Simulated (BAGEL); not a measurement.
# CH7NOSi (SMILES OCN[SiH3]) at HF/3-21G (density fitting with cc-pvqz-jkfit)

Aim: the energy change on altering one bond length of CH7NOSi at HF/3-21G (density fitting with cc-pvqz-jkfit), from 2 runs. 

The calculation is run with BAGEL 1.2.2.

## 1. The molecule

CH7NOSi: 11 atoms, total charge 0, spin state singlet. As SMILES, `OCN[SiH3]`. Geometry: relaxed at PBE0-D4/def2-TZVP. This is one conformer, not always the lowest.

Bond lengths: O1–C2 1.405 Å, C2–N3 1.432 Å, N3–Si4 1.720 Å, O1–H5 0.962 Å, C2–H6 1.095 Å, C2–H7 1.100 Å, N3–H8 1.009 Å, Si4–H9 1.487 Å, Si4–H10 1.492 Å, Si4–H11 1.485 Å. Some angles: O1–C2–N3 112.6°, C2–N3–Si4 124.6°, O1–C2–H6 104.7°, O1–C2–H7 111.2°, N3–C2–H6 112.6°, N3–C2–H7 107.8°, C2–O1–H5 107.2°, C2–N3–H8 113.6°, Si4–N3–H8 119.4°, N3–Si4–H9 108.0°.

## 2. The energy at HF/3-21G (density fitting with cc-pvqz-jkfit)

Input file job.json:

```json
{ "bagel" : [

{
  "title" : "molecule",
  "basis" : "3-21g",
  "df_basis" : "cc-pvqz-jkfit",
  "angstrom" : true,
  "geometry" : [
    { "atom" : "O", "xyz" : [   -1.208000,    1.808500,   -0.668400 ] },
    { "atom" : "C", "xyz" : [   -0.009800,    1.197800,   -0.260600 ] },
    { "atom" : "N", "xyz" : [    0.021500,   -0.204300,   -0.552200 ] },
    { "atom" : "Si", "xyz" : [    0.472500,   -1.425900,    0.571200 ] },
    { "atom" : "H", "xyz" : [   -1.930700,    1.291100,   -0.299300 ] },
    { "atom" : "H", "xyz" : [    0.776900,    1.753100,   -0.781300 ] },
    { "atom" : "H", "xyz" : [    0.150800,    1.320600,    0.820400 ] },
    { "atom" : "H", "xyz" : [    0.033200,   -0.410500,   -1.539700 ] },
    { "atom" : "H", "xyz" : [   -0.212700,   -1.140500,    1.860100 ] },
    { "atom" : "H", "xyz" : [    1.934400,   -1.515500,    0.858100 ] },
    { "atom" : "H", "xyz" : [    0.037100,   -2.731600,    0.012700 ] }
  ]
},
{
  "title" : "hf"
},
{
  "title" : "print",
  "file" : "orbitals.molden",
  "orbitals" : true
}

]}
```

The run is started by

```console
$ BAGEL_NUM_THREADS=1 BAGEL job.json > job.out
```

What it wrote:

```text
* using 1 threads per process

  ===============================================================
  ===============================================================

  *** Geometry ***

  { "atom" : "O", "xyz" : [     -2.282789,      3.417570,     -1.263093 ] },
  { "atom" : "C", "xyz" : [     -0.018519,      2.263514,     -0.492463 ] },
  { "atom" : "N", "xyz" : [      0.040629,     -0.386071,     -1.043507 ] },
  { "atom" : "Si", "xyz" : [      0.892896,     -2.694560,      1.079412 ] },
  { "atom" : "H", "xyz" : [     -3.648494,      2.439825,     -0.565595 ] },
  { "atom" : "H", "xyz" : [      1.468128,      3.312879,     -1.476443 ] },
  { "atom" : "H", "xyz" : [      0.284971,      2.495572,      1.550331 ] },
  { "atom" : "H", "xyz" : [      0.062739,     -0.775733,     -2.909611 ] },
  { "atom" : "H", "xyz" : [     -0.401945,     -2.155233,      3.515080 ] },
  { "atom" : "H", "xyz" : [      3.655486,     -2.863880,      1.621574 ] },
  { "atom" : "H", "xyz" : [      0.070109,     -5.161976,      0.024000 ] },

  Number of auxiliary basis functions:      823

  Since a DF basis is specified, we compute 2- and 3-index integrals:
    o Being stored without compression. Storage requirement is 0.019 GB

  Number of basis functions:       54
  Number of electrons      :       42

    * METHOD: MOLECULE                             0.51

  *** RHF ***

  === Nuclear Repulsion ===
   173.7281603865

      * DIIS with orbital gradients will be used.

  === RHF iteration (3-21g) ===
      0       -457.56726517          0.02386853           0.05
      1       -457.66979791          0.01175005           0.05
      2       -457.69675720          0.00149098           0.05
      3       -457.69752767          0.00018373           0.05
      4       -457.69754607          0.00006203           0.05
      5       -457.69754796          0.00001520           0.05
      6       -457.69754812          0.00000504           0.05
      7       -457.69754813          0.00000208           0.05
      8       -457.69754813          0.00000038           0.05
      9       -457.69754813          0.00000014           0.05
     10       -457.69754813          0.00000005           0.05
     11       -457.69754813          0.00000001           0.05
     12       -457.69754813          0.00000000           0.05
    * SCF iteration converged.

    * Permanent dipole moment:
           (   -0.187710,     0.484937,    -0.125407) a.u.

    * METHOD: HF                                   0.75

    * METHOD: PRINT                                0.00

  ===============================================================
```

It took 1.5 s on 1 thread of Intel Xeon 6975P-C (Granite Rapids), shared host; peak memory 0.12 GiB.

## 3. The distorted shape at the same level

Input file input.json:

```json
{ "bagel" : [

{
  "title" : "molecule",
  "basis" : "3-21g",
  "df_basis" : "cc-pvqz-jkfit",
  "angstrom" : true,
  "geometry" : [
    { "atom" : "O", "xyz" : [   -1.213850,    1.911600,   -0.174650 ] },
    { "atom" : "C", "xyz" : [   -0.015650,    1.300900,    0.233150 ] },
    { "atom" : "N", "xyz" : [    0.015650,   -0.101200,   -0.058450 ] },
    { "atom" : "Si", "xyz" : [    0.466650,   -1.322800,    1.064950 ] },
    { "atom" : "H", "xyz" : [   -1.936550,    1.394200,    0.194450 ] },
    { "atom" : "H", "xyz" : [    0.771050,    1.856200,   -0.287550 ] },
    { "atom" : "H", "xyz" : [    0.144950,    1.423700,    1.314150 ] },
    { "atom" : "H", "xyz" : [    0.033200,   -0.410500,   -1.539700 ] },
    { "atom" : "H", "xyz" : [   -0.218550,   -1.037400,    2.353850 ] },
    { "atom" : "H", "xyz" : [    1.928550,   -1.412400,    1.351850 ] },
    { "atom" : "H", "xyz" : [    0.031250,   -2.628500,    0.506450 ] }
  ]
},
{ "title" : "hf" },
{ "title" : "print", "file" : "orbitals.molden", "orbitals" : true }

]}
```

The run is started by

```console
$ BAGEL_NUM_THREADS=1 BAGEL input.json > input.out
```

What it wrote:

```text
* using 1 threads per process

  ===============================================================
  ===============================================================

  *** Geometry ***

  { "atom" : "O", "xyz" : [     -2.293844,      3.612400,     -0.330041 ] },
  { "atom" : "C", "xyz" : [     -0.029574,      2.458345,      0.440590 ] },
  { "atom" : "N", "xyz" : [      0.029574,     -0.191240,     -0.110454 ] },
  { "atom" : "Si", "xyz" : [      0.881841,     -2.499730,      2.012464 ] },
  { "atom" : "H", "xyz" : [     -3.659549,      2.634656,      0.367457 ] },
  { "atom" : "H", "xyz" : [      1.457073,      3.507710,     -0.543391 ] },
  { "atom" : "H", "xyz" : [      0.273916,      2.690403,      2.483384 ] },
  { "atom" : "H", "xyz" : [      0.062739,     -0.775733,     -2.909611 ] },
  { "atom" : "H", "xyz" : [     -0.413000,     -1.960402,      4.448132 ] },
  { "atom" : "H", "xyz" : [      3.644431,     -2.669049,      2.554626 ] },
  { "atom" : "H", "xyz" : [      0.059054,     -4.967145,      0.957052 ] },

  Number of auxiliary basis functions:      823

  Since a DF basis is specified, we compute 2- and 3-index integrals:
    o Being stored without compression. Storage requirement is 0.019 GB

  Number of basis functions:       54
  Number of electrons      :       42

    * METHOD: MOLECULE                             0.46

  *** RHF ***

  === Nuclear Repulsion ===
   171.5291657910

      * DIIS with orbital gradients will be used.

  === RHF iteration (3-21g) ===
      0       -457.45698781          0.02460118           0.05
      1       -457.56296418          0.01327023           0.05
      2       -457.59871716          0.00199722           0.05
      3       -457.60009796          0.00072276           0.05
      4       -457.60023821          0.00018053           0.05
      5       -457.60025999          0.00003511           0.05
      6       -457.60026095          0.00001333           0.05
      7       -457.60026110          0.00000653           0.05
      8       -457.60026115          0.00000254           0.05
      9       -457.60026116          0.00000081           0.05
     10       -457.60026116          0.00000030           0.05
     11       -457.60026116          0.00000010           0.05
     12       -457.60026116          0.00000004           0.05
     13       -457.60026116          0.00000002           0.05
     14       -457.60026116          0.00000001           0.05
    * SCF iteration converged.

    * Permanent dipole moment:
           (   -0.194582,     0.451428,    -0.134823) a.u.

    * METHOD: HF                                   0.87

    * METHOD: PRINT                                0.00

  ===============================================================
```

It took 1.6 s on 1 thread of Intel Xeon 6975P-C (Granite Rapids), shared host; peak memory 0.12 GiB.

## 4. Summary of results

At HF/3-21G (density fitting with cc-pvqz-jkfit):

| quantity | value |
| --- | --- |
| first shape: total energy | -457.69755 Eh |
| first shape: dipole moment | 1.36 D |
| first shape: HOMO energy | -10.35 eV |
| first shape: LUMO energy | 4.56 eV |
| first shape: HOMO–LUMO gap | 14.90 eV |
| distorted shape: total energy | -457.60026 Eh |
| distorted shape: dipole moment | 1.30 D |
| distorted shape: HOMO energy | -10.21 eV |
| distorted shape: LUMO energy | 3.27 eV |
| distorted shape: HOMO–LUMO gap | 13.48 eV |
| energy change with the N3–H8 bond stretched from 1.009 to 1.513 Å | 2.647 eV |

What this shows: With the N3–H8 bond stretched from 1.009 to 1.513 Å the energy rises by 2.65 eV (255 kJ/mol). The first shape isn't relaxed at this level, so the change isn't measured from a minimum.
